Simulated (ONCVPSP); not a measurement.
# Pseudopotential generation for Hf: ONCV, PBEsol

Task: generate the file, and judge it by its errors in other configurations, its logarithmic derivatives, its ghosts and its cutoff.

The numbers are computed with ONCVPSP 4.0.1 (PBEsol, scalar-relativistic, spin-unpolarised reference atom).

## (1) The design

Typed settings, in words:

```json
{"element": "hafnium (Hf, Z = 72)", "type": "optimised norm-conserving Vanderbilt (ONCV)", "frozen core": "[Kr] 4d10", "valence charge": "26", "reference configuration": "4f14 5s2 5p6 5d2.5 6s1.5", "partial waves": "5s+6s: rc 2.10 bohr, ncon 4, nbas 8, qcut 4.9 1/bohr, 2 projectors; 5p: rc 1.80 bohr, ncon 4, nbas 7, qcut 6.7 1/bohr, 3 projectors, debl 1.5 Ha; 5d: rc 2.55 bohr, ncon 4, nbas 8, qcut 7 1/bohr, 2 projectors, debl 3 Ha; 4f: rc 0.95 bohr, ncon 4, nbas 9, qcut 19 1/bohr, local", "local potential": "the f channel", "core correction": "polynomial model core, fcfact 0.4"}
```

The nodes and maxima of the atom's own shells, from an earlier all-electron run, set the scale for the radii.

All-electron outer shells of the reference configuration (PBEsol, scalar-relativistic, ld1.x):

| shell | level (eV) | outermost node (bohr) | outermost maximum (bohr) |
| --- | --- | --- | --- |
| 4d | -205.76 | 0.23 | 0.47 |
| 5s | -66.28 | 0.55 | 1.01 |
| 5p | -34.89 | 0.60 | 1.16 |
| 4f | -16.11 | – | 0.45 |
| 6s | -4.92 | 1.37 | 2.93 |
| 5d | -2.32 | 0.67 | 1.71 |
| 6p | -1.30 | 1.67 | 4.10 |

## (2) The generation run

Hf.dat

```
# ATOM AND REFERENCE CONFIGURATION
# atsym  z   nc   nv     iexc    psfile
  Hf 72.00    9    5  -116133      upf
#
#   n    l    f
    1    0    2.00
    2    0    2.00
    2    1    6.00
    3    0    2.00
    3    1    6.00
    3    2   10.00
    4    0    2.00
    4    1    6.00
    4    2   10.00
    4    3   14.00
    5    0    2.00
    5    1    6.00
    5    2    2.50
    6    0    1.50
#
# PSEUDOPOTENTIAL AND OPTIMIZATION
# lmax
    3
#
#   l,   rc,      ep,       ncon, nbas, qcut
    0    2.10    0.00    4    8    4.90
    1    1.80    0.00    4    7    6.70
    2    2.55    0.00    4    8    7.00
    3    0.95    0.00    4    9   19.00
#
# LOCAL POTENTIAL
# lloc, lpopt,  rc(5),   dvloc0
    3    5    0.95    0.00
#
# VANDERBILT-KLEINMAN-BYLANDER PROJECTORs
# l, nproj, debl
    0    2    2.40
    1    3    1.50
    2    2    3.00
    3    0    1.80
#
# MODEL CORE CHARGE
# icmod, fcfact, rcfact
    1    0.40    0.00
#
# LOG DERIVATIVE ANALYSIS
# epsh1, epsh2, depsh
   -4.00    5.00    0.02
#
# OUTPUT GRID
# rlmax, drl
    6.00    0.01
#
# TEST CONFIGURATIONS
# ncnf
    4
# nvcnf
#   n    l    f
    5
    4    3   14.00
    5    0    2.00
    5    1    6.00
    5    2    2.00
    6    0    2.00
#
    5
    4    3   14.00
    5    0    2.00
    5    1    6.00
    5    2    2.00
    6    0    1.00
#
    5
    4    3   14.00
    5    0    2.00
    5    1    6.00
    5    2    2.00
    6    0    0.00
#
    5
    4    3   14.00
    5    0    2.00
    5    1    6.00
    5    2    3.00
    6    0    0.00
#
```

Started as:

```console
oncvpsp.x < Hf.dat > Hf.out
```

The output, Hf.out (without the consistency checks and plot data):

```text
ONCVPSP  (Optimized Norm-Conservinng Vanderbilt PSeudopotential)
scalar-relativistic version 4.0.1

#   n    l    f        energy (Ha)
    1    0    2.00    -2.3983712E+03
    2    0    2.00    -4.1015362E+02
    2    1    6.00    -3.6016012E+02
    3    0    2.00    -9.3425218E+01
    3    1    6.00    -7.8492908E+01
    3    2   10.00    -6.0818064E+01
    4    0    2.00    -1.8788558E+01
    4    1    6.00    -1.3889631E+01
    4    2   10.00    -7.5616509E+00
    4    3   14.00    -5.9201760E-01
    5    0    2.00    -2.4358240E+00
    5    1    6.00    -1.2821416E+00
    5    2    2.50    -8.5168170E-02
    6    0    1.50    -1.8087730E-01

Reference configufation results
  iterations    31
  all-electron total energy (Ha)   -1.50736156D+04

Begin loop to  construct optimized pseudo wave functions
and semi-local pseudopoentials for all angular momenta

Calculating optimized projector #   1

 for l=   0

    Fraction of norm inside rc  0.982220
    Optimizing pswf for qcut=   4.89 a_B^-1,  ecut=  11.97 Ha
    Residual kinetic energy error=  2.46D-05 Ha

    Energy error per electron        Cutoff
         Ha          eV             Ha
         0.01000     0.27211        4.22
         0.00100     0.02721        5.57
         0.00010     0.00272        9.81
         0.00001     0.00027       25.34

Calculating optimized projector #   2

 for l=   0

    Fraction of norm inside rc  0.102174
    Optimizing pswf for qcut=   4.89 a_B^-1,  ecut=  11.97 Ha
    Residual kinetic energy error=  8.68D-05 Ha

    Energy error per electron        Cutoff
         Ha          eV             Ha
         0.01000     0.27211        3.41
         0.00100     0.02721        6.11
         0.00010     0.00272       11.80
         0.00001     0.00027       43.06

   Wellstate for l =  1  n =  6
     eigenvalue =   0.2179
     asymptotic potential =   0.7179
     half-point radius =  4.0218

   Wellstate for l =  1  n =  7
     eigenvalue =   1.7179
     asymptotic potential =   2.2179
     half-point radius =  3.6694

Calculating optimized projector #   1

 for l=   1

    Fraction of norm inside rc  0.841502
    Optimizing pswf for qcut=   6.69 a_B^-1,  ecut=  22.40 Ha
    Residual kinetic energy error=  1.69D-05 Ha

    Energy error per electron        Cutoff
         Ha          eV             Ha
         0.01000     0.27211        7.30
         0.00100     0.02721       14.34
         0.00010     0.00272       19.36
         0.00001     0.00027       28.53

Calculating optimized projector #   2

 for l=   1

    Fraction of norm inside rc  0.081380
    Optimizing pswf for qcut=   6.69 a_B^-1,  ecut=  22.40 Ha
    Residual kinetic energy error=  2.04D-05 Ha

    Energy error per electron        Cutoff
         Ha          eV             Ha
         0.01000     0.27211        6.45
         0.00100     0.02721       12.55
         0.00010     0.00272       19.40
         0.00001     0.00027       25.31

Calculating optimized projector #   3

 for l=   1

    Fraction of norm inside rc  0.094990
    Optimizing pswf for qcut=   6.69 a_B^-1,  ecut=  22.40 Ha
    Residual kinetic energy error=  1.03D-04 Ha

    Energy error per electron        Cutoff
         Ha          eV             Ha
         0.01000     0.27211        7.45
         0.00100     0.02721       17.30
         0.00010     0.00272       22.46
         0.00001     0.00027       35.70

   Wellstate for l =  2  n =  8
     eigenvalue =   2.9148
     asymptotic potential =   3.4148
     half-point radius =  4.6323

Calculating optimized projector #   1

 for l=   2

    Fraction of norm inside rc  0.588062
    Optimizing pswf for qcut=   7.01 a_B^-1,  ecut=  24.54 Ha
    Residual kinetic energy error=  2.74D-09 Ha

    Energy error per electron        Cutoff
         Ha          eV             Ha
         0.01000     0.27211        8.67
         0.00100     0.02721       12.09
         0.00010     0.00272       15.09
         0.00001     0.00027       17.71

Calculating optimized projector #   2

 for l=   2

    Fraction of norm inside rc  0.191370
    Optimizing pswf for qcut=   7.01 a_B^-1,  ecut=  24.54 Ha
    Residual kinetic energy error=  2.37D-08 Ha

    Energy error per electron        Cutoff
         Ha          eV             Ha
         0.01000     0.27211       11.11
         0.00100     0.02721       14.22
         0.00010     0.00272       16.91
         0.00001     0.00027       19.47

Calculating optimized projector #   1

 for l=   3

    Fraction of norm inside rc  0.819697
    Optimizing pswf for qcut=  19.00 a_B^-1,  ecut= 180.47 Ha
    Residual kinetic energy error=  4.84D-06 Ha

    Energy error per electron        Cutoff
         Ha          eV             Ha
         0.01000     0.27211      133.70
         0.00100     0.02721      150.95
         0.00010     0.00272      164.63
         0.00001     0.00027      176.07

Construct Vanderbilt / Kleinmman-Bylander projectors

B matrix Hermiticity error, ll=   0
   1   2    2.4851E-04

  Orthonormal projector coefficients  4.0030E+01  1.4977E+00

B matrix Hermiticity error, ll=   1
   1   2    1.8043E-04
   1   3   -3.8549E-04
   2   3    8.9190E-05

  Orthonormal projector coefficients  3.7930E+01  3.5304E+00  1.0694E+00

B matrix Hermiticity error, ll=   2
   1   2    1.4118E-04

  Orthonormal projector coefficients  1.9084E+01  7.0433E-01

Model core correction analysis
  based on d2Exc/dn_idn_j

d2excae - all-electron derivatives

   -2.250617D-02   -1.170428D-02   -8.425891D-03   -2.361922D-03
   -8.264841D-04
   -1.170340D-02   -2.664161D-02   -2.325372D-02   -7.863028D-03
   -1.410766D-03
   -8.425437D-03   -2.326070D-02   -2.365091D-02   -1.111079D-02
   -2.116925D-03
   -2.390310D-03   -7.967399D-03   -1.144022D-02   -1.100017D-02
   -4.280808D-03
   -8.747926D-04   -1.565118D-03   -2.665999D-03   -5.203773D-03
   -3.450318D-03

d2excps - pseudofunction derivatives with no core correction

   -4.212247D-02   -2.186650D-02   -1.160395D-02   -2.601206D-03
   -1.539211D-03
   -2.186591D-02   -2.432682D-02   -2.112054D-02   -7.355011D-03
   -1.427821D-03
   -1.160355D-02   -2.112733D-02   -2.398860D-02   -1.136499D-02
   -2.005694D-03
   -2.629605D-03   -7.459303D-03   -1.169436D-02   -1.110012D-02
   -4.265346D-03
   -1.587542D-03   -1.581936D-03   -2.554655D-03   -5.188363D-03
   -3.451371D-03

rms 2nd derivative error    5.011717E-03

Polynomial model core charge

d2excps - pseudofunction derivatives with core correction

   -2.681293D-02   -1.553238D-02   -9.510946D-03   -2.383683D-03
   -1.043451D-03
   -1.553162D-02   -2.009486D-02   -1.940286D-02   -7.131666D-03
   -1.120317D-03
   -9.510503D-03   -1.940966D-02   -2.297845D-02   -1.122368D-02
   -1.901606D-03
   -2.412076D-03   -7.235947D-03   -1.155304D-02   -1.108488D-02
   -4.253261D-03
   -1.091766D-03   -1.274607D-03   -2.450562D-03   -5.176270D-03
   -3.427535D-03

rms 2nd derivative error    2.232895E-03

Pseudoatom total energy -303.394281

Diagnostic tests using Vanderbilt-Kleinman-Bylander pseudopotentials
  1 or more projectors used as specified by nproj input data

   l    rcore       rmatch      e in        delta e   norm test  slope test

   0   2.1056046   2.1695353  -2.4358240   0.0000016   1.0001830   1.0001663
   0   2.1056046   2.1695353  -0.1808773   0.0000011   1.0000236   1.0000188

   1   1.8023093   1.8570313  -1.2821416  -0.0000021   1.0001369   1.0001468
   1   1.8023093   1.8570313   0.2178584   0.0000099   1.0003114   1.0003114
   1   1.8023093   1.8570313   1.7178584   0.0000490   1.0003224   1.0003224

   2   2.5651348   2.6430178  -0.0851682  -0.0000006   1.0000133   1.0000093
   2   2.5651348   2.6430178   2.9148318   0.0000227   1.0000406   1.0000406

   3   0.9502664   0.9791186  -0.5920176   0.0000128   1.0000072   0.9999891

 Testing for bound ghosts
   n   l    E NL Schr. Eq   E Basis Diag.   E Cutoff

       0                      -24.710222     59.87  WARNING - GHOST(-)
   1   0       -2.435822       -2.424913     59.87
   2   0       -0.180876       -0.160591     59.87

       1                       -6.386321     93.43  WARNING - GHOST(-)
   2   1       -1.282144       -1.280357     93.43

   3   2       -0.085169       -0.081875     52.30

 Testing for highly-localized positive-energy ghosts
       l    <radius>/rc     E Basis Diag.   E Cutoff

       0        0.864850        3.221505     59.87  WARNING - GHOST(+)

       2        0.186918        2.008805     52.30  WARNING - GHOST(+)

Test configuration 0

   n   l     f        eae           eps        diff
   1   0  2.0000-2398.37118396
   2   0  2.0000 -410.15361626
   2   1  6.0000 -360.16011855
   3   0  2.0000  -93.42521751
   3   1  6.0000  -78.49290791
   3   2 10.0000  -60.81806397
   4   0  2.0000  -18.78855832
   4   1  6.0000  -13.88963135
   4   2 10.0000   -7.56165093
   4   3 14.0000   -0.59201760   -0.59200481    1.28D-05
   5   0  2.0000   -2.43582401   -2.43582241    1.60D-06
   5   1  6.0000   -1.28214162   -1.28214371   -2.09D-06
   5   2  2.5000   -0.08516817   -0.08516872   -5.52D-07
   6   0  1.5000   -0.18087730   -0.18087617    1.13D-06

    Total energies and differences
      AE_ref= -1.50736156D+04  AE_tst= -1.50736156D+04  dif=  0.00D+00
      PS_ref= -3.03394281D+02  PS_tst= -3.03394281D+02  dif= -3.98D-13
      PSP excitation error=  3.98D-13

Test configuration 1

   n   l     f        eae           eps        diff
   1   0  2.0000-2398.39720691
   2   0  2.0000 -410.18110614
   2   1  6.0000 -360.18756294
   3   0  2.0000  -93.45226497
   3   1  6.0000  -78.51995669
   3   2 10.0000  -60.84525458
   4   0  2.0000  -18.81576898
   4   1  6.0000  -13.91693594
   4   2 10.0000   -7.58914458
   4   3 14.0000   -0.61959107   -0.61762531    1.97D-03
   5   0  2.0000   -2.46372161   -2.46274988    9.72D-04
   5   1  6.0000   -1.30789827   -1.30795412   -5.58D-05
   5   2  2.0000   -0.09975201   -0.09989369   -1.42D-04
   6   0  2.0000   -0.18856159   -0.18846394    9.76D-05

    Total energies and differences
      AE_ref= -1.50736156D+04  AE_tst= -1.50736617D+04  dif= -4.61D-02
      PS_ref= -3.03394281D+02  PS_tst= -3.03440411D+02  dif= -4.61D-02
      PSP excitation error=  1.19D-05

Test configuration 2

   n   l     f        eae           eps        diff
   1   0  2.0000-2398.65458999
   2   0  2.0000 -410.43690536
   2   1  6.0000 -360.44342818
   3   0  2.0000  -93.70801255
   3   1  6.0000  -78.77570859
   3   2 10.0000  -61.10092835
   4   0  2.0000  -19.07156123
   4   1  6.0000  -14.17270691
   4   2 10.0000   -7.84482118
   4   3 14.0000   -0.87514208   -0.87526971   -1.28D-04
   5   0  2.0000   -2.71923942   -2.71904809    1.91D-04
   5   1  6.0000   -1.56379413   -1.56374705    4.71D-05
   5   2  2.0000   -0.33990324   -0.33990035    2.89D-06
   6   0  1.0000   -0.40451831   -0.40450426    1.41D-05

    Total energies and differences
      AE_ref= -1.50736156D+04  AE_tst= -1.50733674D+04  dif=  2.48D-01
      PS_ref= -3.03394281D+02  PS_tst= -3.03146044D+02  dif=  2.48D-01
      PSP excitation error= -3.07D-05

Test configuration 3

   n   l     f        eae           eps        diff
   1   0  2.0000-2398.95594045
   2   0  2.0000 -410.73604171
   2   1  6.0000 -360.74267245
   3   0  2.0000  -94.00663328
   3   1  6.0000  -79.07433985
   3   2 10.0000  -61.39951363
   4   0  2.0000  -19.37032876
   4   1  6.0000  -14.47149218
   4   2 10.0000   -8.14353910
   4   3 14.0000   -1.17359152   -1.17671724   -3.13D-03
   5   0  2.0000   -3.01755894   -3.01838564   -8.27D-04
   5   1  6.0000   -1.86120774   -1.86104958    1.58D-04
   5   2  2.0000   -0.61348959   -0.61327784    2.12D-04

    Total energies and differences
      AE_ref= -1.50736156D+04  AE_tst= -1.50728469D+04  dif=  7.69D-01
      PS_ref= -3.03394281D+02  PS_tst= -3.02625316D+02  dif=  7.69D-01
      PSP excitation error= -2.69D-04

Test configuration 4

   n   l     f        eae           eps        diff
   1   0  2.0000-2398.58233243
   2   0  2.0000 -410.36135506
   2   1  6.0000 -360.36797438
   3   0  2.0000  -93.63359696
   3   1  6.0000  -78.70128861
   3   2 10.0000  -61.02616988
   4   0  2.0000  -18.99676786
   4   1  6.0000  -14.09769059
   4   2 10.0000   -7.76936438
   4   3 14.0000   -0.79954213   -0.80431380   -4.77D-03
   5   0  2.0000   -2.64297628   -2.64523038   -2.25D-03
   5   1  6.0000   -1.49273811   -1.49279941   -6.13D-05
   5   2  3.0000   -0.29275289   -0.29258980    1.63D-04

    Total energies and differences
      AE_ref= -1.50736156D+04  AE_tst= -1.50732940D+04  dif=  3.22D-01
      PS_ref= -3.03394281D+02  PS_tst= -3.03072209D+02  dif=  3.22D-01
      PSP excitation error= -4.58D-04
```

Run time: 5 s. Hardware: 1 thread, shared host.

All-electron and pseudo partial waves u(r) = r·R(r), from the program's wave files:

| r (bohr) | 5s AE | 5s PS |
| --- | --- | --- |
| 0.128 | 0.3283 | 0.2098 |
| 0.255 | -0.1440 | 0.4074 |
| 0.382 | -0.5935 | 0.5843 |
| 0.510 | -0.2082 | 0.7328 |
| 0.638 | 0.3834 | 0.8454 |
| 0.765 | 0.8228 | 0.9180 |
| 0.893 | 1.0527 | 0.9505 |
| 1.020 | 1.1119 | 0.9444 |
| 1.148 | 1.0629 | 0.9042 |
| 1.275 | 0.9568 | 0.8378 |
| 1.402 | 0.8276 | 0.7527 |
| 1.530 | 0.6952 | 0.6562 |
| 1.658 | 0.5721 | 0.5560 |
| 1.785 | 0.4643 | 0.4597 |
| 1.912 | 0.3726 | 0.3719 |
| 2.040 | 0.2958 | 0.2957 |
| 2.168 | 0.2331 | 0.2330 |
| 2.295 | 0.1830 | 0.1830 |
| 2.422 | 0.1431 | 0.1430 |
| 2.550 | 0.1112 | 0.1112 |
| 2.678 | 0.0862 | 0.0862 |
| 2.805 | 0.0667 | 0.0667 |
| 2.932 | 0.0516 | 0.0516 |
| 3.060 | 0.0397 | 0.0397 |
| 3.188 | 0.0305 | 0.0305 |
| 3.315 | 0.0235 | 0.0235 |

Densities times 4π (e/bohr³); a dash where the program caps the true core:

| r (bohr) | pseudo valence | true core | model core |
| --- | --- | --- | --- |
| 0.128 | 7.303 | – | 229.8 |
| 0.382 | 119 | 306.2 | 172.2 |
| 0.638 | 61.35 | 64.52 | 56.36 |
| 0.893 | 18.86 | 6.589 | 6.589 |
| 1.148 | 9.029 | 0.6169 | 0.6169 |
| 1.402 | 4.508 | 0.0603 | 0.0603 |
| 1.658 | 2.141 | 0.006056 | 0.006056 |
| 1.912 | 1.041 | 0.000641 | 0.000641 |
| 2.168 | 0.5512 | 6.896e-05 | 6.896e-05 |
| 2.422 | 0.3288 | 7.739e-06 | 7.739e-06 |
| 2.678 | 0.2152 | 8.802e-07 | 8.802e-07 |
| 2.932 | 0.1505 | 1e-07 | 1e-07 |
| 3.188 | 0.1086 | 0 | 0 |

## (3) Transferability, from the output's test configurations

Excitation and ionisation energies from 4f14 5s2 5p6 5d2.5 6s1.5, with the error of the potential.

| valence configuration | charge | ΔE all-electron (eV) | error AE − PS (meV) |
| --- | --- | --- | --- |
| 4f14 5s2 5p6 5d2 6s2 | 0 | -1.255 | +0.3 |
| 4f14 5s2 5p6 5d2 6s1 | +1 | 6.754 | -0.8 |
| 4f14 5s2 5p6 5d2 6s0 | +2 | 20.917 | -7.3 |
| 4f14 5s2 5p6 5d3 6s0 | +1 | 8.752 | -12 |

## (4) Scattering by logarithmic derivatives

Taken from the files of the generation run. The phase is arctan(r·R′/R) of the radial function R, unwrapped, with energies in Ha. A pole is an energy at which the radial function vanishes at the test radius. The pseudo phase is shifted by a multiple of π to meet the all-electron one at the reference energy. Levels narrower than the energy grid can be missing from the poles. The last column is the largest difference on the grid between −0.5 and +0.5 Ha.

```tsv
channel	radius (bohr)	reference (Ha)	poles AE	poles PS	window around the reference with phases within 0.05 rad (Ha)	largest difference near zero (rad)
s	2.13	-0.18	-2.31, 3.25	-2.31, 2.58, 4.44	below 2.5	0.003
p	1.82	-1.28	-0.53	-0.53	the whole range	0.000
d	2.60	-0.09	0.36, 3.74	0.36, 1.94, 3.74	below 1.9	0.000
f	0.96	-0.59	0.90	1.08	-1.6 to 2.0	0.012
```

Phases (rad) along the scan:

| E (Ha) | f AE | f PS | s AE | s PS |
| --- | --- | --- | --- | --- |
| -3.98 | 0.930 | 0.982 | 1.319 | 1.319 |
| -3.50 | 0.830 | 0.892 | 1.273 | 1.273 |
| -3.02 | 0.680 | 0.755 | 1.156 | 1.156 |
| -2.54 | 0.442 | 0.531 | -0.858 | -0.858 |
| -2.06 | 0.062 | 0.150 | -1.720 | -1.720 |
| -1.58 | -0.437 | -0.388 | -1.845 | -1.846 |
| -1.10 | -0.875 | -0.865 | -1.964 | -1.964 |
| -0.62 | -1.163 | -1.163 | -2.161 | -2.162 |
| -0.14 | -1.345 | -1.341 | -2.632 | -2.632 |
| 0.34 | -1.468 | -1.456 | -3.603 | -3.606 |
| 0.82 | -1.558 | -1.536 | -4.203 | -4.210 |
| 1.30 | -1.629 | -1.596 | -4.435 | -4.445 |
| 1.78 | -1.689 | -1.645 | -4.550 | -4.566 |
| 2.26 | -1.744 | -1.686 | -4.620 | -4.651 |
| 2.74 | -1.797 | -1.722 | -4.670 | -4.756 |
| 3.22 | -1.851 | -1.756 | -4.710 | -7.194 |
| 3.70 | -1.909 | -1.788 | -4.747 | -7.766 |
| 4.18 | -1.973 | -1.820 | -4.784 | -7.831 |
| 4.66 | -2.048 | -1.852 | -4.828 | -7.871 |

## (5) Plane-wave cutoff and ghosts

From the same output: the cutoffs (Ha) at which the residual kinetic energy of the hardest occupied pseudo-wave falls to 1 and 0.1 mHa per electron are 151 Ha and 165 Ha.

The program's own ghost test: GHOST(-) flagged for s at -672.4 eV, p at -173.8 eV; GHOST(+) flagged for s at 87.7 eV, d at 54.7 eV.

Cutoff (Ha) at which the first wave of each channel reaches a given error (Ha per electron):

| error | s | p | d | f |
| --- | --- | --- | --- | --- |
| 1.0e-02 | 4.2 | 7.3 | 8.7 | 133.7 |
| 3.2e-03 | 4.9 | 9.0 | 10.4 | 143.1 |
| 1.0e-03 | 5.6 | 14.3 | 12.1 | 151.0 |
| 3.2e-04 | 7.0 | 17.3 | 13.6 | 157.9 |
| 1.0e-04 | 9.8 | 19.4 | 15.1 | 164.6 |
| 3.2e-05 | 11.8 | 21.2 | 16.4 | 169.9 |
| 1.0e-05 | 25.3 | 28.5 | 17.7 | 176.1 |

## (6) What came out

| quantity | value |
| --- | --- |
| cutoffs for 1 and 0.1 mHa per electron, occupied waves | 151 Ha and 165 Ha |
| bound ghosts | s at -672.40 eV, p at -173.78 eV |
| GHOST(+) flags | s at 88 eV, d at 55 eV |
| largest test error (AE − PS) | -12 meV, for 4f14 5s2 5p6 5d3 6s0 |
| largest phase difference near zero energy, channels read | 0.012 rad |
| rms error of d²Exc/dn², without and with the model core | 5.01 and 2.23 mHa |

**Reading.** It has a bound ghost (s, p), a state that the atom doesn't have, and that rules the file out. By total energies transferability is good: the largest error is 12 meV on 8.8 eV, for 4f14 5s2 5p6 5d3 6s0. Atomic tests can pass in spite of a ghost, since they solve only for the levels asked. It counts as very hard, with 151 Ha needed at the looser tolerance. At the looser tolerance the 4f wave is the slowest; 5p needs 14 Ha. Near zero energy the phases of the channels with partial waves agree within 0.012 rad. The program also flags highly localised states, GHOST(+) (s, d).
